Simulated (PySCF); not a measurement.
# C₄H₁₀SSi₂: runs on many settings, part 2 of 3

PySCF 2.14.0. Atoms count from 0.

## Step 3: Spin-spin couplings: OPBE/6-311G**

Job settings and geometry (Å):

```
{"job": {"kind": "j", "xc": "OPBE", "basis": "6-311G**", "grid": 4, "scf": {"conv": 1e-06}}, "charge": 0, "multiplicity": 1}
C     -2.617129    -0.414804     0.503742
C     -1.130688    -0.568484     0.535496
S     -0.450550    -1.820415     1.352253
C     -0.318349     0.395159    -0.175151
Si     0.902622    -0.433272    -1.452632
C      2.365348     0.136356    -0.361667
Si     1.199571     1.054824     0.847417
H     -3.101999    -1.200207     1.078339
H     -2.902192     0.555354     0.913788
H     -2.971728    -0.455222    -0.527398
H     -0.940266     1.177643    -0.612867
H      0.696813    -1.868882    -1.586498
H      0.794642     0.254569    -2.741391
H      2.902677    -0.687519     0.098926
H      3.105662     0.756711    -0.858524
H      1.256774     2.515307     0.741647
H      1.201794     0.614912     2.234610
```

Level: OPBE/6-311G** indirect spin-spin coupling, non-relativistic, gas phase.

Output:

```text
final grid: 358040 points
cycle   1  E = -1135.3796101518  dE =  4.892e-01  |g| = 6.278e-01  |ddm| = 3.427e+00
cycle   2  E = -1135.1960759845  dE =  1.835e-01  |g| = 9.833e-01  |ddm| = 1.723e+00
cycle   3  E = -1135.4753713446  dE = -2.793e-01  |g| = 1.925e-01  |ddm| = 1.255e+00
cycle   4  E = -1135.4798264197  dE = -4.455e-03  |g| = 1.502e-01  |ddm| = 4.062e-01
cycle   5  E = -1135.4862487976  dE = -6.422e-03  |g| = 3.587e-02  |ddm| = 2.084e-01
cycle   6  E = -1135.4866020886  dE = -3.533e-04  |g| = 6.595e-03  |ddm| = 4.398e-02
cycle   7  E = -1135.4866137111  dE = -1.162e-05  |g| = 1.988e-03  |ddm| = 1.052e-02
cycle   8  E = -1135.4866149990  dE = -1.288e-06  |g| = 8.189e-04  |ddm| = 4.014e-03
cycle   9  E = -1135.4866151917  dE = -1.927e-07  |g| = 1.527e-04  |ddm| = 9.664e-04
converged SCF energy = -1135.4866151917

Indirect spin-spin couplings (Hz)
  i      j    bonds     total        FC       PSO       DSO        SD
  0 C    1 C    1     29.656    31.466    -2.077     0.267         -
  0 C    2 S    2      0.968     2.165    -1.191    -0.007         -
  0 C    3 C    2      6.467     6.744    -0.307     0.031         -
  0 C    4 Si   3     -0.909    -0.944    -0.003     0.020     0.017
  0 C    5 C    4      0.938     0.937     0.060    -0.058         -
  0 C    6 Si   3     -1.114    -1.139    -0.010     0.025     0.011
  0 C    7 H    1    112.135   110.561     0.820     0.754         -
  0 C    8 H    1    100.638    98.741     1.136     0.761         -
  0 C    9 H    1    100.521    98.618     1.139     0.764         -
  0 C   10 H    3      4.065     4.023    -0.196     0.238         -
  0 C   11 H    4     -0.336    -0.319     0.043    -0.060         -
  0 C   12 H    4     -0.184    -0.138     0.086    -0.132         -
  0 C   14 H    5      0.356     0.424     0.195    -0.263         -
  0 C   15 H    4     -0.252    -0.204     0.100    -0.148         -
  0 C   16 H    4     -0.436    -0.405     0.067    -0.098         -
  1 C    2 S    1    -35.205   -21.635   -13.619     0.049         -
  1 C    3 C    1     31.387    34.742    -3.698     0.343         -
  1 C    4 Si   2      5.559     5.182     0.303    -0.044     0.118
  1 C    5 C    3      1.246     1.255     0.005    -0.014         -
  1 C    6 Si   2      5.203     4.823     0.313    -0.041     0.108
  1 C    7 H    2     -5.620    -5.198    -0.461     0.039         -
  1 C    8 H    2     -6.315    -6.286    -0.101     0.072         -
  1 C    9 H    2     -6.450    -6.436    -0.093     0.079         -
  1 C   10 H    2     -6.257    -5.466    -0.928     0.136         -
  1 C   11 H    3      3.751     3.640    -0.126     0.237         -
  1 C   12 H    3      1.797     1.872     0.120    -0.195         -
  1 C   13 H    4      0.493     0.631    -0.045    -0.094         -
  1 C   14 H    4     -1.085    -0.970     0.184    -0.299         -
  1 C   15 H    3      1.947     2.030     0.118    -0.201         -
  1 C   16 H    3      3.679     3.626    -0.153     0.205         -
  2 S    3 C    2     -0.440     1.236    -1.680     0.003         -
  2 S    4 Si   3     -1.626    -1.466    -0.305    -0.004     0.149
  2 S    5 C    4      0.170     0.095     0.073     0.002         -
  2 S    6 Si   3     -2.055    -1.884    -0.419    -0.005     0.253
  2 S    7 H    3      0.836     1.331    -0.522     0.027         -
  2 S    8 H    3      0.724     1.018    -0.203    -0.091         -
  2 S    9 H    3      0.679     0.971    -0.203    -0.089         -
  2 S   10 H    3      1.847     2.649    -0.681    -0.121         -
  2 S   11 H    4      0.510     0.396     0.049     0.066         -
  2 S   12 H    4      0.447     0.430     0.110    -0.094         -
  2 S   13 H    5      0.157     0.110     0.012     0.035         -
  2 S   15 H    4      0.601     0.586     0.108    -0.094         -
  2 S   16 H    4      0.556     0.453     0.031     0.072         -
  3 C    4 Si   1    -21.714   -20.358     0.070    -0.139    -1.287
  3 C    5 C    2      5.643     5.610    -0.022     0.055         -
  3 C    6 Si   1    -24.629   -23.303     0.120    -0.140    -1.307
  3 C    7 H    3      5.677     5.746     0.273    -0.342         -
  3 C    8 H    3      1.086     1.071    -0.114     0.130         -
  3 C    9 H    3      1.051     1.032    -0.112     0.131         -
  3 C   10 H    1    104.969   102.730     0.981     1.257         -
  3 C   11 H    2     -0.681    -0.676     0.077    -0.082         -
  3 C   12 H    2      2.376     2.416    -0.018    -0.022         -
  3 C   13 H    3      2.244     2.355     0.064    -0.175         -
  3 C   14 H    3      3.481     3.597     0.117    -0.233         -
  3 C   15 H    2      2.816     2.862    -0.024    -0.023         -
  3 C   16 H    2     -0.928    -0.921     0.084    -0.091         -
  4 Si   5 C    1    -28.331   -27.584     0.544    -0.107    -1.184
  4 Si   6 Si   2    -16.761   -17.218     0.303     0.016     0.138
  4 Si   8 H    4      0.746     0.814    -0.147     0.148    -0.070
  4 Si   9 H    4      2.249     2.243     0.018    -0.025     0.013
  4 Si  10 H    2      3.021     3.243    -0.102     0.019    -0.139
  4 Si  11 H    1   -198.480  -199.086     1.173    -0.328    -0.238
  4 Si  12 H    1   -161.483  -161.988     0.945    -0.298    -0.143
  4 Si  13 H    2      6.901     7.148    -0.090     0.064    -0.222
  4 Si  14 H    2      5.256     5.510    -0.112     0.096    -0.239
  4 Si  15 H    3     -0.317    -0.527    -0.010     0.176     0.043
  4 Si  16 H    3     -2.104    -2.375    -0.016     0.238     0.050
  5 C    6 Si   1    -28.276   -27.345     0.394    -0.107    -1.217
  5 C   10 H    3      3.378     3.496     0.134    -0.252         -
  5 C   11 H    2      0.875     0.976     0.117    -0.217         -
  5 C   12 H    2      1.829     1.939     0.099    -0.209         -
  5 C   13 H    1    107.678   105.434     1.326     0.918         -
  5 C   14 H    1    105.988   103.684     1.413     0.891         -
  5 C   15 H    2      1.688     1.788     0.099    -0.199         -
  5 C   16 H    2      0.619     0.711     0.124    -0.217         -
  6 Si   7 H    4     -0.532    -0.568    -0.143     0.170     0.008
  6 Si   8 H    4      2.193     2.198    -0.015     0.007     0.003
  6 Si   9 H    4      0.594     0.683    -0.158     0.155    -0.086
  6 Si  10 H    2      1.964     2.166    -0.098     0.027    -0.130
  6 Si  11 H    3     -2.166    -2.437    -0.011     0.235     0.048
  6 Si  12 H    3     -0.437    -0.651    -0.008     0.179     0.043
  6 Si  13 H    2      6.747     7.037    -0.126     0.064    -0.227
  6 Si  14 H    2      5.324     5.600    -0.135     0.095    -0.235
  6 Si  15 H    1   -159.311  -159.802     0.927    -0.300    -0.137
  6 Si  16 H    1   -201.465  -202.058     1.174    -0.331    -0.249
  7 H    8 H    2    -11.826   -11.838     2.423    -2.412         -
  7 H    9 H    2    -12.035   -12.049     2.422    -2.407         -
  7 H   10 H    4      1.116     1.196     1.316    -1.396         -
  7 H   12 H    5     -0.209     0.043     0.666    -0.917         -
  7 H   14 H    6     -0.317    -0.022     0.779    -1.074         -
  7 H   15 H    5     -0.180     0.082     0.668    -0.930         -
  8 H    9 H    2    -17.688   -17.737     2.343    -2.295         -
  8 H   10 H    4      0.229    -0.186    -1.010     1.425         -
  8 H   11 H    5      0.179     0.380     0.735    -0.936         -
  8 H   12 H    5     -0.243    -0.093     0.461    -0.612         -
  8 H   13 H    6     -0.251     0.012     0.650    -0.912         -
  8 H   14 H    6     -0.266    -0.016     0.630    -0.879         -
  8 H   15 H    5     -0.491    -0.465    -0.021    -0.005         -
  8 H   16 H    5      0.619     0.597     0.004     0.019         -
  9 H   11 H    5      0.591     0.492    -0.157     0.255         -
  9 H   12 H    5     -0.472    -0.469    -0.103     0.100         -
  9 H   13 H    6     -0.252     0.006     0.612    -0.870         -
  9 H   14 H    6     -0.262    -0.009     0.616    -0.869         -
  9 H   15 H    5     -0.189    -0.017     0.500    -0.673         -
  9 H   16 H    5      0.217     0.447     0.748    -0.978         -
 10 H   11 H    3      0.889     1.466     0.945    -1.521         -
 10 H   12 H    3      3.541     3.317    -0.348     0.572         -
 10 H   13 H    4     -1.943    -1.432     1.286    -1.797         -
 10 H   14 H    4      1.609     1.903     0.717    -1.011         -
 10 H   15 H    3      3.197     2.981    -0.330     0.546         -
 10 H   16 H    3      1.061     1.645     0.958    -1.542         -
 11 H   12 H    2      6.865     8.034     0.832    -2.001         -
 11 H   13 H    3      4.530     4.456    -0.092     0.166         -
 11 H   14 H    3      1.658     2.323     1.036    -1.701         -
 11 H   15 H    4     -0.750     0.085     0.863    -1.697         -
 11 H   16 H    4      1.198     1.646     0.498    -0.946         -
 12 H   13 H    3      3.086     3.834     1.161    -1.909         -
 12 H   14 H    3      4.065     4.042    -0.004     0.027         -
 12 H   15 H    4      0.522     0.722     0.199    -0.398         -
 12 H   16 H    4     -0.767     0.068     0.863    -1.698         -
 13 H   14 H    2    -16.498   -16.977     2.407    -1.928         -
 13 H   15 H    3      3.141     3.877     1.163    -1.899         -
 13 H   16 H    3      4.501     4.426    -0.083     0.157         -
 14 H   15 H    3      4.226     4.188    -0.017     0.055         -
 14 H   16 H    3      1.460     2.118     1.027    -1.685         -
 15 H   16 H    2      6.994     8.153     0.830    -1.989         -
```

Run time: 48 s. Hardware: 1 thread of Arm Neoverse V2, shared host; peak memory 0.73 GiB.

This basis has no tight s functions, so the Fermi-contact terms are rough.

Key values: J(Si4,H11) -200.0 Hz, J(Si4,H12) -160.4 Hz, J(C5,H13) 107.7 Hz (means over like pairs).

## Step 4: Excited states and response: LC-wPBE/def2-SVPD

Same as in step 3 but for these lines:

```diff
@@ -1,2 +1,2 @@
-{"job": {"kind": "j", "xc": "OPBE", "basis": "6-311G**", "grid": 4, "scf": {"conv": 1e-06}}, "charge": 0, "multiplicity": 1}
+{"job": {"kind": "uv", "xc": "LC-wPBE", "basis": "def2-SVPD", "nstates": 12, "ntriplets": 2, "tda": true, "max_iter": 3, "grid": 0, "scf": {"max_cycle": 70}}, "charge": 0, "multiplicity": 1}
 C     -2.617129    -0.414804     0.503742
```

Method: TDA LC-wPBE/def2-SVPD, vertical, gas phase, core orbitals frozen in the response.

Output:

```text
final grid: 15416 points
cycle   1  E = -1134.5289073918  dE =  9.615e-01  |g| = 5.068e-01  |ddm| = 5.847e+00
cycle   2  E = -1134.5549889345  dE = -2.608e-02  |g| = 5.117e-01  |ddm| = 1.889e+00
cycle   3  E = -1134.6206396050  dE = -6.565e-02  |g| = 7.032e-02  |ddm| = 1.149e+00
cycle   4  E = -1134.6223760461  dE = -1.736e-03  |g| = 3.181e-02  |ddm| = 2.347e-01
cycle   5  E = -1134.6227510713  dE = -3.750e-04  |g| = 6.713e-03  |ddm| = 1.172e-01
cycle   6  E = -1134.6227868699  dE = -3.580e-05  |g| = 3.941e-03  |ddm| = 3.284e-02
cycle   7  E = -1134.6227981584  dE = -1.129e-05  |g| = 1.481e-03  |ddm| = 2.192e-02
cycle   8  E = -1134.6228006155  dE = -2.457e-06  |g| = 4.420e-04  |ddm| = 9.916e-03
cycle   9  E = -1134.6228008279  dE = -2.124e-07  |g| = 1.352e-04  |ddm| = 2.903e-03
cycle  10  E = -1134.6228015265  dE = -6.987e-07  |g| = 5.094e-05  |ddm| = 5.638e-04
cycle  11  E = -1134.6228015283  dE = -1.799e-09  |g| = 1.365e-05  |ddm| = 2.756e-04
cycle  12  E = -1134.6228015285  dE = -1.160e-10  |g| = 4.328e-06  |ddm| = 7.054e-05
converged SCF energy = -1134.6228015285

Static polarisability (au): isotropic 115.265, principal 107.299 111.099 127.396

Singlet excitations
state   eV       nm        f      main configurations
  1   2.8884    429.2   0.00001   H->L 0.96
  2   5.1427    241.1   0.23269   H-1->L 0.90
  3   6.0903    203.6   0.00948   H-3->L 0.84
  4   6.3483    195.3   0.01737   H->L+1 0.84
  5   6.6204    187.3   0.00283   H-1->L+1 0.78, H-2->L+1 0.10
  6   6.7951    182.5   0.01474   H->L+4 0.23, H->L+2 0.22, H-6->L 0.15
  7   6.8010    182.3   0.01627   H-6->L 0.30, H-4->L 0.24, H->L+2 0.14
  8   7.0360    176.2   0.14130   H-2->L 0.69
  9   7.0911    174.8   0.10152   H->L+4 0.31, H-2->L 0.17, H->L+2 0.10
 10   7.2756    170.4   0.00550   H-1->L+4 0.61, H-1->L+6 0.11
 11   7.4149    167.2   0.04860   H-2->L+1 0.63, H-1->L+1 0.09
 12   7.5100    165.1   0.00149   H->L+7 0.24, H->L+5 0.18, H->L+9 0.09

Triplet excitations (Tamm-Dancoff, eV): 2.4489 2.9387
```

Wall time 34 s (1 thread of Arm Neoverse V2, shared host); peak memory 1.1 GiB.

**What went wrong.** The SCF converged, but the response equations did not within 3 iterations. The remedy is to allow more iterations. Numbers from the part that failed are no properties of the molecule.

(Continued in part 3 of 3.)
